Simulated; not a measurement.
GdO: projected density of states with r2SCAN+U

The system is GdO.

```
CELL_PARAMETERS angstrom
2.80181 0.00000 0.00000
0.00000 2.80181 0.00000
0.00000 0.00000 2.80181
ATOMIC_POSITIONS crystal
Gd 0.00000 0.00000 0.00000
O 0.50000 0.50000 0.50000
```

The cell comes from a database or a generator and needn't be the stable form of this composition.

- Program: an electronic-structure code
- Task: projected density of states
- Functional: r2SCAN
- Potentials or basis: built-in PAW
- Cutoff: 500 eV (not typed: the program's choice for these potentials)
- k mesh: 9 × 9 × 9
- Occupations: fermi-dirac, width 0.05 eV
- Spin: collinear spin, ferromagnetic start
- Starting moments: [7.0, 0.0] μB
- Hubbard terms: Gd f U = 2 eV
- Hubbard projectors: ortho-atomic (the default)
- Double counting: fll (the default)

- Pressure: 51.6 GPa
- Band gap on the k mesh: none (metal or under the smearing width)
- Net moment: 7.58 μB per cell
- Absolute moment: 7.62 μB per cell
- Site moments: Gd +7.16; O -0.00 μB
- Density of states at the Fermi level: 0.43 states/eV per cell

Levels at points of the mesh, in eV from the Fermi level:
Spin up:
```csv
k point,band 13,band 14,band 15,band 16,band 17,band 18
"(0.00, 0.00, 0.00)",-4.44,-4.44,-4.44,-4.03,-4.03,3.12
```
Spin down:
```
           k point  band 5  band 6  band 7  band 8  band 9  band 10  band 11  band 12
(0.00, 0.00, 0.00)  -20.65   -4.93   -4.93   -4.93   -1.95    -1.95     2.13     2.13
```

States per cell in windows of 1 eV (zero at the Fermi level; states under -8 eV left out):
```
from (eV)    up  down  Gd 4f down  Gd 4f up  Gd 5d down  Gd 5d up  O 2p down  O 2p up
     -8.0  3.98  0.94        0.01      3.49        0.15      0.06       0.70     0.40
     -7.0  3.49  0.95        0.02      2.85        0.09      0.12       0.78     0.48
     -6.0  1.12  0.71        0.02      0.27        0.04      0.08       0.63     0.73
     -5.0  0.06  0.00        0.00      0.01        0.00      0.00       0.00     0.05
     -4.0  0.06  0.00        0.00      0.00        0.00      0.05       0.00     0.00
     -3.0  0.17  0.00        0.00      0.00        0.00      0.15       0.00     0.01
     -2.0  0.30  0.07        0.00      0.00        0.07      0.27       0.00     0.02
     -1.0  0.22  0.19        0.02      0.00        0.16      0.19       0.00     0.01
      0.0  0.19  0.35        0.08      0.00        0.25      0.16       0.01     0.01
      1.0  0.31  3.06        2.62      0.00        0.33      0.24       0.03     0.02
      2.0  0.48  4.01        3.79      0.00        0.13      0.35       0.05     0.04
      3.0  0.71  0.59        0.20      0.00        0.29      0.57       0.03     0.07
      4.0  0.47  0.53        0.07      0.00        0.36      0.32       0.04     0.06
      5.0  0.09  0.83        0.04      0.00        0.62      0.06       0.09     0.02
      6.0  0.00  0.36        0.01      0.00        0.23      0.00       0.06     0.00
      7.0  0.00  0.02        0.00      0.00        0.01      0.00       0.00     0.00
```

Eigenvalues of the final occupation matrices:
```csv
site,spin,trace,eigenvalues
site 1,1,6.98,1.00 1.00 1.00 1.00 1.00 1.00 1.00
site 1,2,0.06,0.01 0.01 0.01 0.01 0.01 0.01 0.02
```

It took 7.9 s on 2 threads of Arm Neoverse V2 (shared host), peak memory 0.42 GiB.

Caveat: the magnetic or orbital state may not be the lowest; the pressure on the cell as given is tens of GPa; spin-orbit coupling is left out, which moves the levels of the heavy elements; a cell with one magnetic atom can't hold antiferromagnetic order, which such compounds often take; the PAW data sets come from PBE, with cores solved anew for the run's functional, which leaves a small shift of forces and pressure. The state reached can hang on the start; a lower one may exist.
